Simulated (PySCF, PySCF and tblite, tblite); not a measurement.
# C8H14: conformers and averaged spectra

Which conformers does C8H14 (`C=C(C)/C(=C/C)CC`) populate, and what do their averaged NMR parameters look like?

Computed with tblite 0.8.0 (tight binding) and PySCF 2.14.0 (DFT, with response routines of our own); each step states its level. Atoms count from 0 throughout.

## 1. The molecule as given

22 atoms, charge 0, multiplicity 1; geometry from: MMFF94s geometry.

Bonds of the start (Å): C0–C1 1.36, C0–H8 1.08, C0–H9 1.10, C1–C2 1.50, C1–C3 1.46, C2–H10 1.10, C2–H11 1.10, C2–H12 1.08, C3–C4 1.35, C3–C6 1.51, C4–C5 1.50, C4–H13 1.09, C5–H14 1.10, C5–H15 1.08, C5–H16 1.10, C6–C7 1.52, C6–H17 1.09, C6–H18 1.09, C7–H19 1.10, C7–H20 1.10, C7–H21 1.09.

## 2. GFN2-xTB relaxation, conformer 1

The job: settings as JSON, then the geometry in Å.

```
{"job": {"xc": "GFN2-xTB", "basis": "xTB", "kind": "relax"}, "charge": 0, "multiplicity": 1}
C      1.518100    -0.827900     1.621400
C      1.330400    -0.249500     0.409300
C      2.478900    -0.093900    -0.550500
C      0.029600     0.278800     0.007500
C     -0.481700     1.338500     0.668200
C     -1.804600     2.002800     0.422100
C     -0.648400    -0.434300    -1.140400
C     -1.424900    -1.655800    -0.671800
H      2.481400    -1.208600     1.936000
H      0.683200    -0.933700     2.328200
H      2.328700    -0.731600    -1.432800
H      2.541400     0.946900    -0.886800
H      3.426700    -0.355800    -0.092500
H      0.107900     1.791200     1.459800
H     -1.646600     3.018800     0.027500
H     -2.449400     1.456100    -0.250900
H     -2.335900     2.096800     1.377600
H      0.083600    -0.748600    -1.891100
H     -1.327300     0.244600    -1.660200
H     -2.197900    -1.385500     0.057300
H     -1.928800    -2.127800    -1.525900
H     -0.774800    -2.402000    -0.213000
```

The run is started by

```
$ OMP_NUM_THREADS=1 python ens_run.py task.json out
```

This one command runs the whole study; its stages follow in the order run.

Standard output:

```text
step      E/eV     max force
  0    -658.98289    2.215
  1    -659.02516    1.375
  2    -659.04932    0.213
  3    -659.05362    0.167
  4    -659.05835    0.164
  5    -659.05989    0.122
  6    -659.06116    0.079
  7    -659.06176    0.057
  8    -659.06229    0.059
  9    -659.06272    0.049
 10    -659.06318    0.044
 11    -659.06371    0.052
 12    -659.06427    0.051
 13    -659.06477    0.059
 14    -659.06524    0.051
 15    -659.06575    0.049
 16    -659.06635    0.058
 17    -659.06693    0.060
 18    -659.06733    0.042
 19    -659.06756    0.032
 20    -659.06756    0.032
 21    -659.06765    0.027
 22    -659.06791    0.042
 23    -659.06799    0.039
 24    -659.06810    0.029
 25    -659.06822    0.027
 26    -659.06829    0.023
 27    -659.06840    0.025
 28    -659.06848    0.022
 29    -659.06855    0.019
 30    -659.06861    0.022
 31    -659.06868    0.021
 32    -659.06876    0.021
 33    -659.06886    0.030
 34    -659.06897    0.036
 35    -659.06909    0.035
 36    -659.06922    0.027
 37    -659.06937    0.027
 38    -659.06955    0.033
 39    -659.06976    0.038
 40    -659.06994    0.030
 41    -659.07007    0.023
 42    -659.07017    0.023
 43    -659.07026    0.023
 44    -659.07038    0.023
 45    -659.07050    0.025
 46    -659.07062    0.023
 47    -659.07074    0.025
 48    -659.07088    0.030
 49    -659.07104    0.033
 50    -659.07119    0.031
 51    -659.07131    0.029
 52    -659.07144    0.027
 53    -659.07159    0.029
 54    -659.07178    0.036
 55    -659.07195    0.028
 56    -659.07208    0.030
 57    -659.07220    0.028
 58    -659.07236    0.033
 59    -659.07257    0.043
 60    -659.07279    0.036
 61    -659.07301    0.034
 62    -659.07328    0.043
 63    -659.07368    0.053
 64    -659.07423    0.067
 65    -659.07483    0.062
 66    -659.07537    0.049
 67    -659.07587    0.052
 68    -659.07636    0.067
 69    -659.07675    0.088
 70    -659.07728    0.056
 71    -659.07772    0.042
 72    -659.07797    0.048
 73    -659.07842    0.052
 74    -659.07881    0.043
 75    -659.07913    0.035
 76    -659.07936    0.039
 77    -659.07965    0.051
 78    -659.08005    0.054
 79    -659.08055    0.060
 80    -659.08121    0.060
 81    -659.08163    0.051
 82    -659.08203    0.041
 83    -659.08239    0.041
 84    -659.08269    0.041
 85    -659.08302    0.061
 86    -659.08341    0.059
 87    -659.08409    0.040
 88    -659.08436    0.061
 89    -659.08473    0.049
 90    -659.08523    0.049
 91    -659.08585    0.065
 92    -659.08642    0.065
 93    -659.08687    0.053
 94    -659.08724    0.040
 95    -659.08758    0.043
 96    -659.08789    0.042
 97    -659.08807    0.023
 98    -659.08813    0.024
 99    -659.08816    0.013
100    -659.08819    0.011
101    -659.08822    0.011
102    -659.08823    0.011
103    -659.08826    0.009
104    -659.08828    0.011
105    -659.08830    0.013
106    -659.08833    0.012
107    -659.08835    0.009
108    -659.08837    0.010
109    -659.08839    0.009
110    -659.08841    0.010
111    -659.08844    0.013
112    -659.08847    0.013
113    -659.08851    0.014
114    -659.08854    0.013
115    -659.08859    0.012
116    -659.08863    0.011
117    -659.08866    0.013
118    -659.08868    0.013
119    -659.08869    0.011
120    -659.08872    0.009
121    -659.08875    0.011
122    -659.08878    0.010
123    -659.08880    0.011
124    -659.08882    0.009
125    -659.08883    0.008
126    -659.08884    0.008
127    -659.08886    0.008
128    -659.08887    0.009
129    -659.08889    0.009
130    -659.08891    0.009
131    -659.08893    0.009
132    -659.08895    0.011
133    -659.08897    0.012
134    -659.08900    0.012
135    -659.08903    0.014
136    -659.08907    0.013
137    -659.08910    0.013
138    -659.08913    0.010
139    -659.08915    0.010
140    -659.08917    0.008
141    -659.08918    0.008
142    -659.08920    0.008
143    -659.08921    0.008
144    -659.08922    0.010
145    -659.08924    0.011
146    -659.08927    0.015
147    -659.08932    0.016
148    -659.08937    0.015
149    -659.08942    0.017
150    -659.08949    0.016
151    -659.08956    0.023
152    -659.08963    0.023
153    -659.08969    0.022
154    -659.08977    0.020
155    -659.08984    0.029
156    -659.08990    0.021
157    -659.08997    0.018
158    -659.09002    0.016
159    -659.09007    0.018
160    -659.09011    0.016
161    -659.09015    0.016
162    -659.09018    0.021
163    -659.09021    0.013
164    -659.09024    0.011
165    -659.09027    0.012
166    -659.09030    0.015
167    -659.09032    0.013
168    -659.09035    0.010
169    -659.09037    0.010
170    -659.09040    0.014
171    -659.09043    0.015
172    -659.09046    0.014
173    -659.09050    0.012
174    -659.09052    0.010
175    -659.09054    0.010
176    -659.09056    0.012
177    -659.09059    0.012
178    -659.09061    0.013
179    -659.09064    0.011
180    -659.09067    0.012
181    -659.09070    0.015
182    -659.09074    0.017
183    -659.09078    0.016
184    -659.09083    0.013
185    -659.09087    0.012
186    -659.09091    0.014
187    -659.09095    0.013
188    -659.09099    0.012
189    -659.09102    0.011
190    -659.09104    0.010
191    -659.09106    0.011
192    -659.09108    0.009
193    -659.09109    0.008
194    -659.09110    0.006
195    -659.09111    0.006
196    -659.09112    0.006
197    -659.09112    0.004
```

It took 0.78 s on 1 thread of AMD EPYC 9B45, shared host.

Gain 0.108 eV; displacement 0.36 Å root mean square.

**GFN2-xTB relaxation, conformer 2**

The job: settings as JSON, then the geometry in Å.

```
{"job": {"xc": "GFN2-xTB", "basis": "xTB", "kind": "relax"}, "charge": 0, "multiplicity": 1}
C     -2.537800     0.254800     0.640300
C     -1.501300    -0.185300    -0.077300
C     -1.663200    -1.133400    -1.224000
C     -0.131200     0.235900     0.245000
C      0.200500     1.533000     0.203600
C      1.523000     2.149800     0.505700
C      0.819200    -0.866200     0.683800
C      1.749300    -1.332900    -0.425200
H     -2.414400     0.930600     1.482600
H     -3.565200    -0.047500     0.409300
H     -1.258500    -2.117400    -0.999700
H     -2.733100    -1.274800    -1.476800
H     -1.180800    -0.736100    -2.111300
H     -0.551700     2.251700    -0.120900
H      1.896300     2.696100    -0.368000
H      1.414000     2.871000     1.337900
H      2.289600     1.426700     0.804700
H      0.253900    -1.734500     1.072700
H      1.422900    -0.522200     1.541300
H      1.186400    -1.751500    -1.265100
H      2.359200    -0.511800    -0.803800
H      2.412400    -2.116500    -0.055700
```

Standard output:

```text
step      E/eV     max force
  0    -659.01046    0.903
  1    -659.04541    0.502
  2    -659.05294    0.297
  3    -659.05755    0.165
  4    -659.06211    0.093
  5    -659.06318    0.077
  6    -659.06401    0.080
  7    -659.06448    0.054
  8    -659.06486    0.041
  9    -659.06509    0.033
 10    -659.06509    0.033
 11    -659.06520    0.028
 12    -659.06548    0.032
 13    -659.06556    0.039
 14    -659.06576    0.057
 15    -659.06614    0.058
 16    -659.06637    0.048
 17    -659.06662    0.046
 18    -659.06689    0.057
 19    -659.06724    0.078
 20    -659.06757    0.051
 21    -659.06782    0.049
 22    -659.06803    0.053
 23    -659.06832    0.062
 24    -659.06878    0.087
 25    -659.06939    0.084
 26    -659.06996    0.052
 27    -659.07039    0.045
 28    -659.07071    0.046
 29    -659.07103    0.045
 30    -659.07142    0.048
 31    -659.07189    0.049
 32    -659.07240    0.052
 33    -659.07293    0.060
 34    -659.07349    0.059
 35    -659.07405    0.074
 36    -659.07459    0.062
 37    -659.07515    0.058
 38    -659.07574    0.064
 39    -659.07629    0.050
 40    -659.07671    0.046
 41    -659.07702    0.042
 42    -659.07735    0.041
 43    -659.07771    0.045
 44    -659.07801    0.042
 45    -659.07822    0.032
 46    -659.07842    0.035
 47    -659.07867    0.038
 48    -659.07896    0.047
 49    -659.07922    0.039
 50    -659.07944    0.034
 51    -659.07966    0.036
 52    -659.07995    0.043
 53    -659.08034    0.049
 54    -659.08069    0.038
 55    -659.08093    0.037
 56    -659.08118    0.033
 57    -659.08140    0.036
 58    -659.08156    0.030
 59    -659.08167    0.025
 60    -659.08178    0.025
 61    -659.08189    0.026
 62    -659.08199    0.023
 63    -659.08207    0.021
 64    -659.08216    0.020
 65    -659.08223    0.019
 66    -659.08230    0.018
 67    -659.08237    0.018
 68    -659.08245    0.024
 69    -659.08255    0.022
 70    -659.08265    0.022
 71    -659.08273    0.018
 72    -659.08279    0.014
 73    -659.08282    0.011
 74    -659.08285    0.010
 75    -659.08286    0.008
 76    -659.08287    0.006
 77    -659.08288    0.006
 78    -659.08288    0.005
 79    -659.08289    0.006
 80    -659.08290    0.007
 81    -659.08291    0.006
 82    -659.08292    0.007
 83    -659.08293    0.007
 84    -659.08294    0.007
 85    -659.08295    0.010
 86    -659.08296    0.009
 87    -659.08297    0.011
 88    -659.08298    0.008
 89    -659.08299    0.008
 90    -659.08301    0.012
 91    -659.08302    0.011
 92    -659.08303    0.008
 93    -659.08304    0.008
 94    -659.08305    0.008
 95    -659.08306    0.013
 96    -659.08307    0.011
 97    -659.08308    0.005
 98    -659.08308    0.005
 99    -659.08309    0.006
100    -659.08310    0.007
101    -659.08310    0.005
102    -659.08311    0.005
103    -659.08311    0.004
```

Wall time 0.4 s (1 thread of AMD EPYC 9B45, shared host).

Relaxing gained 0.073 eV and moved the atoms by 0.20 Å on average (rms).

## 3. GFN2-xTB relaxation, conformer 3

The job: settings as JSON, then the geometry in Å.

```
{"job": {"xc": "GFN2-xTB", "basis": "xTB", "kind": "relax"}, "charge": 0, "multiplicity": 1}
C      1.450800    -1.787400     0.624700
C      0.992300    -1.058800    -0.429400
C      1.469000    -1.458200    -1.802100
C      0.108600     0.119300    -0.283900
C     -0.621100     0.566500    -1.311400
C     -1.559000     1.738400    -1.352400
C      0.096100     0.834400     1.062800
C     -1.033400     0.374700     1.977900
H      1.168800    -1.582000     1.653400
H      2.098800    -2.635800     0.486900
H      1.869800    -0.592100    -2.338800
H      2.245800    -2.217300    -1.774700
H      0.628100    -1.872300    -2.378900
H     -0.578000     0.046900    -2.275600
H     -2.537000     1.421700    -1.712000
H     -1.711400     2.210200    -0.364500
H     -1.170000     2.501100    -2.035800
H      0.010100     1.908800     0.914500
H      1.054800     0.717700     1.590100
H     -0.997100     0.912800     2.930800
H     -2.020000     0.567900     1.522700
H     -0.976400    -0.697200     2.195000
```

Standard output:

```text
step      E/eV     max force
  0    -658.99660    1.613
  1    -659.03465    1.082
  2    -659.05136    0.279
  3    -659.05968    0.297
  4    -659.07001    0.318
  5    -659.07366    0.138
  6    -659.07650    0.138
  7    -659.07830    0.153
  8    -659.07984    0.101
  9    -659.08088    0.084
 10    -659.08170    0.076
 11    -659.08249    0.090
 12    -659.08314    0.056
 13    -659.08362    0.046
 14    -659.08404    0.063
 15    -659.08453    0.085
 16    -659.08503    0.069
 17    -659.08539    0.033
 18    -659.08539    0.033
 19    -659.08554    0.026
 20    -659.08577    0.037
 21    -659.08585    0.025
 22    -659.08597    0.036
 23    -659.08610    0.037
 24    -659.08621    0.029
 25    -659.08635    0.027
 26    -659.08649    0.024
 27    -659.08661    0.028
 28    -659.08673    0.028
 29    -659.08686    0.028
 30    -659.08700    0.033
 31    -659.08712    0.026
 32    -659.08725    0.025
 33    -659.08738    0.031
 34    -659.08754    0.030
 35    -659.08771    0.032
 36    -659.08785    0.032
 37    -659.08795    0.024
 38    -659.08803    0.018
 39    -659.08810    0.021
 40    -659.08816    0.016
 41    -659.08822    0.015
 42    -659.08827    0.018
 43    -659.08834    0.020
 44    -659.08843    0.027
 45    -659.08854    0.032
 46    -659.08867    0.033
 47    -659.08883    0.028
 48    -659.08900    0.029
 49    -659.08918    0.030
 50    -659.08936    0.034
 51    -659.08953    0.028
 52    -659.08969    0.029
 53    -659.08982    0.026
 54    -659.08993    0.022
 55    -659.09001    0.023
 56    -659.09010    0.019
 57    -659.09018    0.021
 58    -659.09026    0.018
 59    -659.09031    0.013
 60    -659.09035    0.014
 61    -659.09038    0.014
 62    -659.09043    0.016
 63    -659.09049    0.015
 64    -659.09056    0.019
 65    -659.09063    0.021
 66    -659.09070    0.020
 67    -659.09079    0.020
 68    -659.09087    0.033
 69    -659.09095    0.024
 70    -659.09103    0.020
 71    -659.09113    0.021
 72    -659.09118    0.019
 73    -659.09127    0.016
 74    -659.09131    0.014
 75    -659.09134    0.014
 76    -659.09137    0.012
 77    -659.09142    0.016
 78    -659.09147    0.018
 79    -659.09152    0.016
 80    -659.09157    0.016
 81    -659.09161    0.014
 82    -659.09165    0.017
 83    -659.09170    0.016
 84    -659.09174    0.013
 85    -659.09178    0.014
 86    -659.09181    0.015
 87    -659.09185    0.014
 88    -659.09187    0.010
 89    -659.09189    0.010
 90    -659.09192    0.013
 91    -659.09195    0.018
 92    -659.09199    0.020
 93    -659.09203    0.015
 94    -659.09206    0.014
 95    -659.09210    0.020
 96    -659.09214    0.019
 97    -659.09217    0.014
 98    -659.09219    0.013
 99    -659.09220    0.009
100    -659.09222    0.009
101    -659.09224    0.010
102    -659.09225    0.009
103    -659.09226    0.007
104    -659.09227    0.005
105    -659.09228    0.006
106    -659.09228    0.006
107    -659.09229    0.007
108    -659.09229    0.005
109    -659.09230    0.006
110    -659.09231    0.008
111    -659.09232    0.011
112    -659.09234    0.011
113    -659.09235    0.008
114    -659.09236    0.007
115    -659.09237    0.006
116    -659.09238    0.006
117    -659.09238    0.005
118    -659.09239    0.005
119    -659.09239    0.005
120    -659.09240    0.005
121    -659.09240    0.005
122    -659.09241    0.005
123    -659.09241    0.005
124    -659.09242    0.005
125    -659.09242    0.004
126    -659.09243    0.005
127    -659.09243    0.007
128    -659.09244    0.008
129    -659.09245    0.007
130    -659.09246    0.006
131    -659.09246    0.005
132    -659.09247    0.006
133    -659.09248    0.007
134    -659.09250    0.010
135    -659.09251    0.012
136    -659.09253    0.011
137    -659.09255    0.012
138    -659.09258    0.016
139    -659.09260    0.013
140    -659.09263    0.012
141    -659.09265    0.011
142    -659.09268    0.013
143    -659.09271    0.012
144    -659.09274    0.009
145    -659.09276    0.009
146    -659.09277    0.008
147    -659.09279    0.007
148    -659.09280    0.006
149    -659.09281    0.006
150    -659.09281    0.004
151    -659.09281    0.004
152    -659.09282    0.005
153    -659.09282    0.005
154    -659.09283    0.004
155    -659.09283    0.003
```

It took 0.61 s on 1 thread of AMD EPYC 9B45, shared host.

Gain 0.096 eV; displacement 0.15 Å root mean square.

(Part 1 of 2 ends here.)
